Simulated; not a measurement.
# Os3Se: a trial structure relaxed, part 2 of 2

Aim: relax Os3Se from this start, BiF3 (D0_3) type (Fm-3m, No. 225), and see where it ends.

DFT PBE, scalar-relativistic, plane waves, PAW.

### 4 A loose first relaxation

File input.yaml:

```yaml
crystal:
  lattice:
    - [0.0, 3.1173201737, 3.1173201737]
    - [3.1173201737, 0.0, 3.1173201737]
    - [3.1173201737, 3.1173201737, 0.0]
  atoms:
    - { symbol: Os, position: [0.5, 0.5, 0.5], spin: 0.32 }
    - { symbol: Os, position: [0.25, 0.25, 0.25], spin: 0.32 }
    - { symbol: Os, position: [0.75, 0.75, 0.75], spin: 0.32 }
    - { symbol: Se, position: [0.0, 0.0, 0.0] }
basis:
  ecutwfc: 420
kpoints:
  mp_grid: { grid: [6, 6, 6] }
hamiltonian:
  xc: pbe
scf:
  occupations: { method: gaussian, width: 0.1 }
  lower_state_search: "off"
output:
  forces: true
  stress: true
  eigenvalues: true
  populations: true
magnetization:
  spin_polarized: true
relax:
  adjacent_minimum: "off"
  f_tol: 0.04
  max_steps: 70
  cell: { stress_tol: 0.4 }
```

Run with:

```bash
> dft run input.yaml --threads 1 --pin off --max-ram 2560MiB --backend cpu --events-out ev --progress --plain --runs-dir out
```

The log of the run, shortened:

```text
Warning: RAYON_NUM_THREADS=1 ignored (pool sized by the plan → 1); use --threads N
[...]
Pseudopotentials: kind: paw
Pseudopotential: Os, paw, valence charge 16, recommended cutoff 420 eV (normal), Os.paw
Pseudopotential: Se, paw, valence charge 16, recommended cutoff 420 eV (normal), Se.paw
Functional definition: PBE
[...]
Crystal: 4 atoms, lattice volume = 60.586 Å³
Basis set: ecut = 420 eV, 1243 PW (Γ), exchange–correlation on 60×60×60 points (8 copies of the dense FFT grid, shifted against one another)
Bands: 39, of which v1, the nominal top of the filled ones, is band 32 counted from 1 (31 counted from 0)
Symmetry: 48 space group operations
Space group: Fm-3m (ITA 225), of the structure as read, at distance tolerance 3.9e-5 Å
Magnetic group: BNS 225.116 (UNI 1618), of the structure as read, at distance tolerance 3.9e-5 Å
k-points: 16 of 216
[...]
Starting moments: Σ|m| = 0.96 μB on 3 of 4 sites
[...]
        0.000000       0.228136       0.000000
        0.000000       0.000000       0.228136
  P = ⅓ Tr σ = 0.2281 GPa (2.281 kbar)
--- Band table (eV; the first three rows and the last of 32) ---
[...]
--- Relaxed structure (1 steps of the walk, 1 accepted, 1 SCFs on fresh bases) ---
  F+E_penalty+E_count = -39618.51910743 eV   max|allowed force component| = 2.776e-17 eV/Å   (the final SCF, on the basis selected at the relaxed cell)
  cell:  # Å, volume = 60.5863 Å³
    - [0.0, 3.1173201737, 3.1173201737]
    - [3.1173201737, 0.0, 3.1173201737]
    - [3.1173201737, 3.1173201737, 0.0]
  atoms:
    - { symbol: Os, position: [0.5, 0.5, 0.5] }
    - { symbol: Os, position: [0.25, 0.25, 0.25] }
    - { symbol: Os, position: [0.7500000000000001, 0.7500000000000001, 0.7500000000000001] }
    - { symbol: Se, position: [0.0, 0.0, 0.0] }
--- Löwdin populations: 4 sites ---
  site symbol       q [e]    m [muB]
     0     Os     15.8262     0.1437
     1     Os     15.8439     0.1762
     2     Os     15.8439     0.1762
     3     Se     15.9288     0.0331
  spilling = 0.008706 (of n_electrons = 64.000000)
```

Run time: 6 s. Hardware: 1 thread of Intel Xeon 6975P-C (Granite Rapids), shared host; peak memory 0.42 GiB.

The steps of the relaxation:

| step | E - E(step 1) (eV/cell) | largest force component (eV/Å) | pressure (GPa) | volume (Å³) |
| --- | --- | --- | --- | --- |
| 1 | 0.0000 | 0.0000 | 0.23 | 60.59 |
| 2 | 0.0000 | 0.0000 | 0.23 | 60.59 |

Step 1 is the start. Step 2 repeats the geometry before it on a plane-wave basis chosen anew for that cell, so its energy need not be comparable with the rows above.

Lengths and angles in the start's conventional setting:

|  | before | after | change |
| --- | --- | --- | --- |
| a (Å) | 6.235 | 6.235 | 0.0 % |
| b (Å) | 6.235 | 6.235 | 0.0 % |
| c (Å) | 6.235 | 6.235 | 0.0 % |
| volume (Å³/atom) | 15.15 | 15.15 | 0.0 % |
| shortest distance (Å) | 2.700 | 2.700 | 0.0 % |
| space group (0.01 Å) | Fm-3m | Fm-3m | same |

The run keeps the 48 symmetry operations of the start, so it could not have lowered the symmetry.

By site:

```tsv
atom	moment in the atom's sphere (μB)	Löwdin electrons
Os1	0.12	15.83
Os2	0.17	15.84
Os3	0.17	15.84
Se4	0.02	15.93
```

The Löwdin counts miss 0.56 of the 64 electrons, which the atomic orbitals do not span, so they are no charges.

### 5 The relaxation

File input.yaml:

```yaml
crystal:
  lattice:
    - [0.0, 3.1173201737, 3.1173201737]
    - [3.1173201737, 0.0, 3.1173201737]
    - [3.1173201737, 3.1173201737, 0.0]
  atoms:
    - { symbol: Os, position: [0.5, 0.5, 0.5] }
    - { symbol: Os, position: [0.25, 0.25, 0.25], spin: 0.18 }
    - { symbol: Os, position: [0.75, 0.75, 0.75], spin: 0.18 }
    - { symbol: Se, position: [0.0, 0.0, 0.0] }
basis:
  ecutwfc: 420
kpoints:
  mp_grid: { grid: [14, 14, 14] }
hamiltonian:
  xc: pbe
scf:
  occupations: { method: gaussian, width: 0.1 }
output:
  forces: true
  stress: true
  eigenvalues: true
  populations: true
magnetization:
  spin_polarized: true
relax:
  adjacent_minimum: "off"
  f_tol: 0.01
  max_steps: 80
  cell: { stress_tol: 0.05 }
```

Run with:

```bash
> dft run input.yaml --threads 1 --pin off --max-ram 2560MiB --backend cpu --events-out ev --progress --plain --runs-dir out
```

The log of the run, shortened:

```text
Warning: RAYON_NUM_THREADS=1 ignored (pool sized by the plan → 1); use --threads N
[...]
Pseudopotentials: kind: paw
Pseudopotential: Os, paw, valence charge 16, recommended cutoff 420 eV (normal), Os.paw
Pseudopotential: Se, paw, valence charge 16, recommended cutoff 420 eV (normal), Se.paw
Functional definition: PBE
[...]
Crystal: 4 atoms, lattice volume = 60.586 Å³
Basis set: ecut = 420 eV, 1243 PW (Γ), exchange–correlation on 60×60×60 points (8 copies of the dense FFT grid, shifted against one another)
Bands: 39, of which v1, the nominal top of the filled ones, is band 32 counted from 1 (31 counted from 0)
Symmetry: 48 space group operations
Space group: Fm-3m (ITA 225), of the structure as read, at distance tolerance 3.9e-5 Å
Magnetic group: BNS 225.116 (UNI 1618), of the structure as read, at distance tolerance 3.9e-5 Å
k-points: 104 of 2744
[...]
Starting moments: Σ|m| = 0.36 μB on 2 of 4 sites
[...]
WARN: the starting moments were not kept: the SCF closed with an absolute magnetisation of 4.8e-5 μB, where they sum to 0.36 μB in size (2 sites). That is at most 0.1 of that sum. Measured as dr2_m measures the in/out step, that magnetisation stands 3.0e-10 eV from none, at or under the [...]
        0.000000       0.000000       0.000071
  P = ⅓ Tr σ = 0.0001 GPa (0.001 kbar)
--- Band table (eV; the first three rows and the last of 208) ---
[...]
--- Relaxed structure (3 steps of the walk, 2 accepted, 1 SCFs on fresh bases) ---
  F+E_penalty+E_count = -39618.52691930 eV   max|allowed force component| = 3.377e-16 eV/Å   (the final SCF, on the basis selected at the relaxed cell)
  cell:  # Å, volume = 60.5713 Å³
    - [-1.1464587074015077e-34, 3.117063959071242, 3.117063959071242]
    - [3.117063959071242, -5.095372032895589e-35, 3.117063959071242]
    - [3.117063959071242, 3.117063959071242, -6.369215041119488e-35]
  atoms:
    - { symbol: Os, position: [0.49999999999999994, 0.49999999999999994, 0.49999999999999994] }
    - { symbol: Os, position: [0.24999999999999997, 0.24999999999999997, 0.24999999999999997] }
    - { symbol: Os, position: [0.75, 0.75, 0.75] }
    - { symbol: Se, position: [-2.1398310849632212e-35, 2.654677661796477e-35, 2.654677661796477e-35] }
--- Löwdin populations: 4 sites ---
  site symbol       q [e]    m [muB]
     0     Os     15.8208     0.0000
     1     Os     15.8424     0.0000
     2     Os     15.8424     0.0000
     3     Se     15.9333     0.0000
  spilling = 0.008769 (of n_electrons = 64.000000)
```

Run time: 63 s. Hardware: 1 thread of Intel Xeon 6975P-C (Granite Rapids), shared host; peak memory 0.68 GiB.

The steps of the relaxation:

```
step  E - E(step 1) (eV/cell)  largest force component (eV/Å)  pressure (GPa)  volume (Å³)
   1                   0.0000                          0.0000           -0.06        60.59
   2                   0.0000                          0.0000            0.12        60.54
   3                   0.0000                          0.0000            0.00        60.57
   4                   0.0000                          0.0000            0.00        60.57
```

Step 1 is the start. Step 4 repeats the geometry before it on a plane-wave basis chosen anew for that cell, so its energy need not be comparable with the rows above. Step 2 was tried and not accepted.

Lengths and angles in the start's conventional setting:

|  | before | after | change |
| --- | --- | --- | --- |
| a (Å) | 6.235 | 6.234 | 0.0 % |
| b (Å) | 6.235 | 6.234 | 0.0 % |
| c (Å) | 6.235 | 6.234 | 0.0 % |
| volume (Å³/atom) | 15.15 | 15.14 | 0.0 % |
| shortest distance (Å) | 2.700 | 2.699 | 0.0 % |
| space group (0.01 Å) | Fm-3m | Fm-3m | same |

Forces and stress were held to the start's 48 operations: a distortion of lower symmetry was not tested.

By site:

```tsv
atom	Löwdin electrons
Os1	15.82
Os2	15.84
Os3	15.84
Se4	15.93
```

The Löwdin counts miss 0.56 of the 64 electrons, which the atomic orbitals do not span, so they are no charges.

### 6 Results

This closing draws on all 2 parts. Changes of volume or cell count from the first structure of part 1.

Formation energies count from the elements, computed with the same settings in runs not shown here.

| quantity | value |
| --- | --- |
| cell (conventional) | a = 6.234 Å, b = 6.234 Å, c = 6.234 Å, α = 90.00°, β = 90.00°, γ = 90.00° |
| space group | Fm-3m (No. 225) |
| volume | 15.14 Å³/atom |
| gap on the mesh | none (metal) |
| formation energy from the elements | +1.053 eV/atom |

The space group stayed Fm-3m, and from the first guess the volume went from 18.87 to 15.14 Å³/atom. The formation energy of +1.05 eV/atom is positive, so the elements lie lower than this structure; another structure of the compound can lie lower. Spin-orbit coupling is left out for Os.
